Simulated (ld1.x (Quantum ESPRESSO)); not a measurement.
**A PAW potential for Ta, from input to tests**

Do these settings give a usable potential? It is generated, then checked for transferability, scattering, ghosts and hardness.

Method: ld1.x (Quantum ESPRESSO) 7.5, LDA (PW92), scalar-relativistic.

### Step 1. The design

The settings as typed:

```
element                 : tantalum (Ta, Z = 73)
type                    : PAW
frozen core             : [Kr] 4d10 4f14
valence charge          : 13
reference configuration : 5s2 5p6 5d3 6s2 6p0
partial waves           : 5s (bound): rcut 1.40, rcutus 1.70 bohr; 6s (bound): rcut 1.40, rcutus 1.70 bohr; 5p (bound): rcut 2.60, rcutus 2.80 bohr; 6p (bound, empty): rcut 2.60, rcutus 2.80 bohr; 5d (bound): rcut 2.45, rcutus 2.60 bohr; 5d channel at 2.8 Ry: rcut 2.45, rcutus 2.60 bohr
local potential         : all-electron potential smoothed inside 1.90 bohr (lloc = -1)
core correction         : Bessel-smoothed model core inside 1.10 bohr
augmentation charge     : PSQ, inside the norm-conserving radii
```

The outer shells as boxes (Hund's rule for the drawing; the calculation is spin-unpolarised):

```
[Kr] core
4d [↑↓][↑↓][↑↓][↑↓][↑↓]
4f [↑↓][↑↓][↑↓][↑↓][↑↓][↑↓][↑↓]
5s [↑↓]
5p [↑↓][↑↓][↑↓]
5d [↑ ][↑ ][↑ ][  ][  ]
6s [↑↓]
6p [  ][  ][  ]
```

The nodes and maxima of the atom's own shells, from an earlier all-electron run, set the scale for the radii.

All-electron outer shells of the reference configuration (LDA (PW92), scalar-relativistic, ld1.x):

```csv
shell,level (eV),outermost node (bohr),outermost maximum (bohr)
4d,-222.00,0.22,0.46
5s,-73.19,0.54,0.98
5p,-39.56,0.58,1.13
4f,-24.93,–,0.44
6s,-5.61,1.32,2.74
5d,-3.78,0.65,1.58
6p,-1.48,1.59,3.89
```

### Step 2. Generation

Input file Ta.in:

```
 &input
   title='Ta', zed=73., rel=1, dft='PW', iswitch=3,
   config='[Xe] 4f14 5d3 6s2 6p0',
   nld=3, rlderiv=3.05, eminld=-7.0, emaxld=5.0, deld=0.02
 /
 &inputp
   pseudotype=3, lpaw=.true., tm=.true., lloc=-1, rcloc=1.90,
   nlcc=.true., new_core_ps=.true., rcore=1.10,
   which_augfun='PSQ', rmatch_augfun_nc=.true.,
   file_pseudopw='Ta.UPF', file_wfcaegen='ae.wfc', file_wfcncgen='nc.wfc', file_beta='beta', file_chi='chi', file_wfcusgen='us.wfc'
 /
6
5S  1  0   2.00   0.00  1.40  1.70  0.0
6S  2  0   2.00   0.00  1.40  1.70  0.0
5P  2  1   6.00   0.00  2.60  2.80  0.0
6P  3  1   0.00   0.00  2.60  2.80  0.0
5D  3  2   3.00   0.00  2.45  2.60  0.0
5D  3  2   0.00   2.80  2.45  2.60  0.0
 &test
   configts(1)='5s2 5p6 5d3 6s2 6p0'
 /
```

Launch:

```
$ ld1.x < Ta.in > Ta.out
```

What the program wrote to Ta.out (without the banner and most projector matrices):

```text
     Program LD1 v.7.5
     --------------------------- All-electron run ----------------------------

     Ta
     scalar relativistic calculation

     atomic number is 73.00
     dft =PW   lsd =0 sic =0 latt =0  beta=0.20 tr2=1.0E-14
     Exchange-correlation= PW
                           (   1   4   0   0   0   0   0)
     mesh =1273 r(mesh) = 100.43799 a.u. xmin = -7.00 dx = 0.01250
     1 Ry =  13.60569312 eV, c = 137.03599908

     n l     nl                  e(Ry)          e(Ha)          e(eV)
     1 0     1S 1( 2.00)     -4947.5398     -2473.7699    -67314.7087
     2 0     2S 1( 2.00)      -850.1241      -425.0620    -11566.5271
     2 1     2P 1( 6.00)      -745.2653      -372.6327    -10139.8511
     3 0     3S 1( 2.00)      -194.7097       -97.3548     -2649.1598
     3 1     3P 1( 6.00)      -163.5274       -81.7637     -2224.9032
     4 0     4S 1( 2.00)       -39.6482       -19.8241      -539.4406
     4 1     4P 1( 6.00)       -29.4148       -14.7074      -400.2083
     3 2     3D 1(10.00)      -127.0837       -63.5419     -1729.0623
     5 0     5S 1( 2.00)        -5.3797        -2.6898       -73.1939
     5 1     5P 1( 6.00)        -2.9078        -1.4539       -39.5624
     4 2     4D 1(10.00)       -16.3167        -8.1584      -222.0007
     4 3     4F 1(14.00)        -1.8323        -0.9161       -24.9291
     5 2     5D 1( 3.00)        -0.2780        -0.1390        -3.7826
     6 0     6S 1( 2.00)        -0.4125        -0.2063        -5.6128
     6 1     6P 1( 0.00)        -0.1086        -0.0543        -1.4776

     final scf error:  5.7E-15 reached in  28 iterations

     Etot =  -31190.686556 Ry,  -15595.343278 Ha, -424370.909575 eV

     Ekin =   34267.194789 Ry,   17133.597395 Ha,  466228.936487 eV
     Encl =  -77054.235845 Ry,  -38527.117922 Ha,-1048376.286730 eV
     Eh   =   12208.120285 Ry,    6104.060143 Ha,  166099.938211 eV
     Exc  =    -611.765786 Ry,    -305.882893 Ha,   -8323.497542 eV

     normalization and overlap integrals

     s(1S/1S) =  1.000000  <r> =   0.0187  <r2> =    0.0005  r(max) =   0.0116
     s(2S/2S) =  1.000000  <r> =   0.0790  <r2> =    0.0074  r(max) =   0.0670
     s(2P/2P) =  1.000000  <r> =   0.0706  <r2> =    0.0061  r(max) =   0.0549
     s(3S/3S) =  1.000000  <r> =   0.2050  <r2> =    0.0480  r(max) =   0.1891
     s(3P/3P) =  1.000000  <r> =   0.2050  <r2> =    0.0487  r(max) =   0.1868
     s(4S/4S) =  1.000000  <r> =   0.4590  <r2> =    0.2379  r(max) =   0.4315
     s(4P/4P) =  1.000000  <r> =   0.4880  <r2> =    0.2710  r(max) =   0.4480
     s(3D/3D) =  1.000000  <r> =   0.1857  <r2> =    0.0404  r(max) =   0.1510
     s(5S/5S) =  1.000000  <r> =   1.0994  <r2> =    1.3599  r(max) =   0.9847
     s(5P/5P) =  1.000000  <r> =   1.2942  <r2> =    1.9043  r(max) =   1.1298
     s(4D/4D) =  1.000000  <r> =   0.5233  <r2> =    0.3177  r(max) =   0.4593
     s(4F/4F) =  1.000000  <r> =   0.6394  <r2> =    0.5211  r(max) =   0.4424
     s(5D/5D) =  1.000000  <r> =   2.2470  <r2> =    6.2421  r(max) =   1.5833
     s(6S/6S) =  1.000000  <r> =   3.2789  <r2> =   12.2730  r(max) =   2.7443
     s(6P/6P) =  1.000000  <r> =   4.8466  <r2> =   27.4024  r(max) =   3.8944

     ------------------------ End of All-electron run ------------------------

     --------------------- Generating PAW atomic setup --------------------

      Generating local potential from pseudized AE potential:
      Matching radius rcloc =   1.9000

      Local pseudo, rcloc= 1.886 Estimated cut-off energy=     7.03 Ry

      Computing core charge for nlcc:

       r > 1.10 : true rho core
      Core charge pseudized with two Bessel functions
      Integrated core pseudo-charge :  14.72
      Wfc-us  5S rcutus= 1.707  Estimated cut-off energy=    18.79 Ry
      Wfc-us  6S rcutus= 1.707  Estimated cut-off energy=    37.51 Ry
      Wfc-us  5P rcutus= 2.814  Estimated cut-off energy=    11.39 Ry
      Wfc-us  6P rcutus= 2.814  Estimated cut-off energy=     8.80 Ry
      Wfc-us  5D rcutus= 2.610  Estimated cut-off energy=    16.97 Ry
      Wfc-us  5D rcutus= 2.610  Estimated cut-off energy=    15.60 Ry

     Required augmentation: PSQ   radius:    2.800000

     Q pseudized with Bessel functions
     Expected ecutrho=     173.8158 due to l1=  0   l2=  2

     Estimated PAW energy = -707.975808 Ryd

     The PAW screened D coefficients
     6.23749     2.81641     0.00000     0.00000     0.00000     0.00000
     2.81641     1.08567     0.00000     0.00000     0.00000     0.00000
     0.00000     0.00000    -2.19468    -0.31187     0.00000     0.00000
     0.00000     0.00000    -0.31187     0.09213     0.00000     0.00000
     0.00000     0.00000     0.00000     0.00000    -0.15578     0.02904
     0.00000     0.00000     0.00000     0.00000     0.02904     0.44087

     The PAW descreened D coefficients (US)
    -1.08369   -29.97609     0.00000     0.00000     0.00000     0.00000
   -29.97609    -0.76234     0.00000     0.00000     0.00000     0.00000
     0.00000     0.00000     4.01374     1.08818     0.00000     0.00000
     0.00000     0.00000     1.08818     0.40563     0.00000     0.00000
     0.00000     0.00000     0.00000     0.00000     1.71584     1.62450
     0.00000     0.00000     0.00000     0.00000     1.62450     2.27611

     ------------------- End of pseudopotential generation -------------------

     [... the all-electron block is printed once more ...]


     Computing logarithmic derivative in   3.05204

       Warning: n=3, l=1 expected 1 nodes, found 0
       Setting wfc to zero for this iteration
       (This warning will only be printed once per wavefunction)

       Zero norm: self consistency problem; state:  5 (l=  1, j=0.0)
     Computing logarithmic derivative in   3.05204
     Computing the partial wave expansion
     R is outside the sphere for l=    0 j= 0.00
     R is outside the sphere for l=    0 j= 0.00
     R is outside the sphere for l=    1 j= 0.00
     R is outside the sphere for l=    1 j= 0.00
     R is outside the sphere for l=    2 j= 0.00
     R is outside the sphere for l=    2 j= 0.00

     ---------------------- Testing the pseudopotential ----------------------

     Ta
     scalar relativistic calculation

     atomic number is 73.00   valence charge is 13.00
     dft = SLA  PW   NOGX NOGC   lsd =0 sic =0 latt =0  beta=0.20 tr2=1.0E-14
     mesh =1273 r(mesh) = 100.43799 xmin = -7.00 dx = 0.01250

     n l     nl             e AE (Ry)        e PS (Ry)    De AE-PS (Ry)
     1 0     5S   1( 2.00)       -5.37965       -5.37955       -0.00010
     2 1     5P   1( 6.00)       -2.90778       -2.90772       -0.00006
     3 2     5D   1( 3.00)       -0.27802       -0.27800       -0.00001
     2 0     6S   1( 2.00)       -0.41253       -0.41252       -0.00001
     3 1     6P   1( 0.00)       -0.10860       -0.10860        0.00000

     eps = 3.8E-15  iter = 20

     Etot =  -31190.686556 Ry,  -15595.343278 Ha, -424370.909575 eV
     Etotps =  -707.975802 Ry,    -353.987901 Ha,   -9632.501497 eV

     Ekin =     228.043762 Ry,     114.021881 Ha,    3102.693449 eV
     Encl =    -414.543948 Ry,    -207.271974 Ha,   -5640.157749 eV
     Ehrt =      90.291072 Ry,      45.145536 Ha,    1228.472623 eV
     Ecxc =    -611.766688 Ry,    -305.883344 Ha,   -8323.509820 eV
     (Ecc =     -34.979927 Ry,     -17.489963 Ha,    -475.926151 eV)

     ---------------------- End of pseudopotential test ----------------------
```

Wall time 1.1 s (1 thread of Neoverse-V2, shared host). (Generation and the later configuration tests together.)

Partial waves on a coarse radial grid (AE all-electron, PS pseudo):

```tsv
r (bohr)	5d AE	5d PS	6s AE	6s PS
0.140	0.1824	0.0013	-0.1219	-0.2080
0.280	-0.1737	0.0098	0.1095	-0.3840
0.420	-0.2970	0.0316	0.1516	-0.5028
0.560	-0.1464	0.0706	-0.0484	-0.5516
0.700	0.0852	0.1276	-0.2253	-0.5307
0.840	0.2987	0.2006	-0.2937	-0.4523
0.980	0.4634	0.2847	-0.2653	-0.3351
1.120	0.5778	0.3732	-0.1754	-0.1989
1.260	0.6496	0.4586	-0.0557	-0.0597
1.400	0.6887	0.5336	0.0715	0.0726
1.540	0.7037	0.5924	0.1927	0.1933
1.680	0.7016	0.6315	0.3005	0.3005
1.820	0.6877	0.6501	0.3918	0.3918
1.960	0.6661	0.6500	0.4660	0.4660
2.100	0.6396	0.6350	0.5237	0.5237
2.240	0.6101	0.6099	0.5666	0.5666
2.380	0.5792	0.5796	0.5963	0.5963
2.520	0.5478	0.5479	0.6148	0.6148
2.660	0.5166	0.5166	0.6237	0.6237
2.800	0.4860	0.4860	0.6247	0.6247
2.940	0.4564	0.4564	0.6192	0.6192
3.080	0.4279	0.4279	0.6084	0.6084
3.220	0.4007	0.4007	0.5935	0.5935
3.360	0.3748	0.3748	0.5753	0.5753
3.500	0.3502	0.3502	0.5548	0.5548
3.640	0.3270	0.3270	0.5324	0.5324
```

### Step 3. Configuration tests

Input file Ta.test.in:

```
 &input
   title='Ta', zed=73., rel=1, dft='PW', iswitch=2,
   config='[Xe] 4f14 5d3 6s2 6p0'
 /
 &test
   file_pseudo='Ta.UPF', nconf=10,
   configts(1)='5s2 5p6 5d3 6s2 6p0',
   configts(2)='5s2 5p6 5d3 6s1 6p0',
   configts(3)='5s2 5p6 5d3 6s0 6p0',
   configts(4)='5s2 5p6 5d2 6s0 6p0',
   configts(5)='5s1 5p6 5d3 6s2 6p0',
   configts(6)='5s2 5p6 5d2 6s2 6p0',
   configts(7)='5s2 5p6 5d3 6s1.5 6p0',
   configts(8)='5s2 5p6 5d2 6s2 6p1',
   configts(9)='5s2 5p6 5d3 6s2 6p0', lsdts(9)=1,
   configts(10)='5s2 5p6 5d3 6s1 6p0', lsdts(10)=1
 /
```

Launch:

```
$ ld1.x < Ta.test.in > Ta.test.out
```

Ta.test.out, the pseudopotential blocks, each with the warnings that came before it:

```text
     Warning: n=3, l=1 expected 1 nodes, found 0
     ---------------------- Testing the pseudopotential ----------------------

     Ta
     scalar relativistic calculation

     atomic number is 73.00   valence charge is 13.00
     dft =SLA  PW   NOGX NOGC   lsd =0 sic =0 latt =0  beta=0.20 tr2=1.0E-14
     mesh =1273 r(mesh) = 100.43799 xmin = -7.00 dx = 0.01250

     n l     nl             e AE (Ry)        e PS (Ry)    De AE-PS (Ry)
     1 0     5S   1( 2.00)       -5.37965       -5.37955       -0.00010
     2 1     5P   1( 6.00)       -2.90778       -2.90772       -0.00006
     3 2     5D   1( 3.00)       -0.27802       -0.27800       -0.00001
     2 0     6S   1( 2.00)       -0.41253       -0.41252       -0.00001
     3 1     6P   1( 0.00)       -0.10860       -0.10860        0.00000

     eps = 5.1E-15  iter = 17

     Etot =  -31190.686556 Ry,  -15595.343278 Ha, -424370.909573 eV
     Etotps =  -707.975801 Ry,    -353.987901 Ha,   -9632.501493 eV

     Ekin =     228.043763 Ry,     114.021882 Ha,    3102.693463 eV
     Encl =    -414.543949 Ry,    -207.271975 Ha,   -5640.157758 eV
     Ehrt =      90.291072 Ry,      45.145536 Ha,    1228.472622 eV
     Ecxc =    -611.766688 Ry,    -305.883344 Ha,   -8323.509820 eV
     (Ecc =     -34.979927 Ry,     -17.489963 Ha,    -475.926151 eV)

     ---------------------- End of pseudopotential test ----------------------
```

9 tests gave no usable energy difference (5s2 5p6 5d3 6s1 6p0; 5s2 5p6 5d3 6s0 6p0; 5s2 5p6 5d2 6s0 6p0; 5s1 5p6 5d3 6s2 6p0; others); the test run stopped with "negative rho".

### Step 4. Logarithmic derivatives

Taken from the files of the generation run. The phase is arctan(r·u′/u) with u = r·R, unwrapped, with energies in Ry. A pole is an energy at which the radial function vanishes at the test radius. The pseudo phase is shifted by a multiple of π to meet the all-electron one at the reference energy. Levels narrower than the energy grid can be missing from the poles. Left out: s, where the overlap operator is not positive , so their phases aren't trusted. The last column is the largest difference on the grid between −1 and +1 Ry.

| channel | radius (bohr) | reference (Ry) | poles AE | poles PS | window around the reference with phases within 0.05 rad (Ry) | largest difference near zero (rad) |
| --- | --- | --- | --- | --- | --- | --- |
| p | 3.05 | -0.11 | -2.88, 2.37 | -2.88, 2.12 | below 2.7 | 0.016 |
| d | 3.05 | -0.28 | 0.10, 4.66 | 0.10, 4.56 | the whole range | 0.003 |

Phases (rad) along the scan:

```tsv
E (Ry)	p AE	p PS	d AE	d PS
-7.00	1.441	1.441	1.446	1.446
-6.48	1.435	1.435	1.441	1.441
-5.96	1.429	1.428	1.435	1.435
-5.44	1.421	1.420	1.429	1.429
-4.92	1.411	1.411	1.421	1.421
-4.40	1.400	1.399	1.412	1.412
-3.88	1.383	1.382	1.401	1.401
-3.36	1.352	1.351	1.388	1.387
-2.84	-1.647	-1.647	1.370	1.370
-2.32	-1.782	-1.783	1.346	1.345
-1.80	-1.828	-1.829	1.309	1.308
-1.28	-1.889	-1.891	1.239	1.238
-0.76	-2.000	-2.001	1.020	1.018
-0.24	-2.275	-2.275	-1.097	-1.097
0.28	-3.275	-3.282	-1.654	-1.656
0.80	-4.257	-4.272	-1.814	-1.817
1.32	-4.529	-4.547	-2.019	-2.025
1.84	-4.643	-4.667	-2.640	-2.655
2.36	-4.711	-4.746	-3.989	-3.992
2.88	-4.763	-4.823	-4.423	-4.423
3.40	-4.813	-4.938	-4.569	-4.570
3.92	-4.873	-5.267	-4.644	-4.648
4.44	-4.966	-6.935	-4.695	-4.701
4.96	-5.171	-7.565	-4.735	-4.747
```

### Step 5. Plane-wave convergence, by spherical Bessel functions

This step uses the generator's waves and projectors in a separate script. Basis: spherical Bessel functions vanishing at 20 bohr, q² up to the cutoff; potential fixed at the reference.

No cutoffs are read. The overlap operator is not positive in s (lowest eigenvalue -0.058), so the test is not defined there. The ghost test is not conclusive.

### Step 6. Results

| quantity | value |
| --- | --- |
| cutoffs | not determined |
| bound ghosts | not determined |
| configuration tests | no usable energy difference |
| largest phase difference near zero energy, channels read | 0.016 rad |
| lowest eigenvalue of the overlap (Bessel basis) | -0.058 (s) |
| density cutoff estimated by the generator | 174 Ry |

What this shows: The overlap operator is not positive definite in s, so a plane-wave run would break down once the basis is large enough. The test run broke off, so later configurations gave nothing; no test gave an energy difference. No cutoffs are read. Ghosts could not be judged. Near zero energy the phases of the channels with partial waves that could be evaluated agree within 0.016 rad. All of this concerns the isolated atom, not yet a solid.
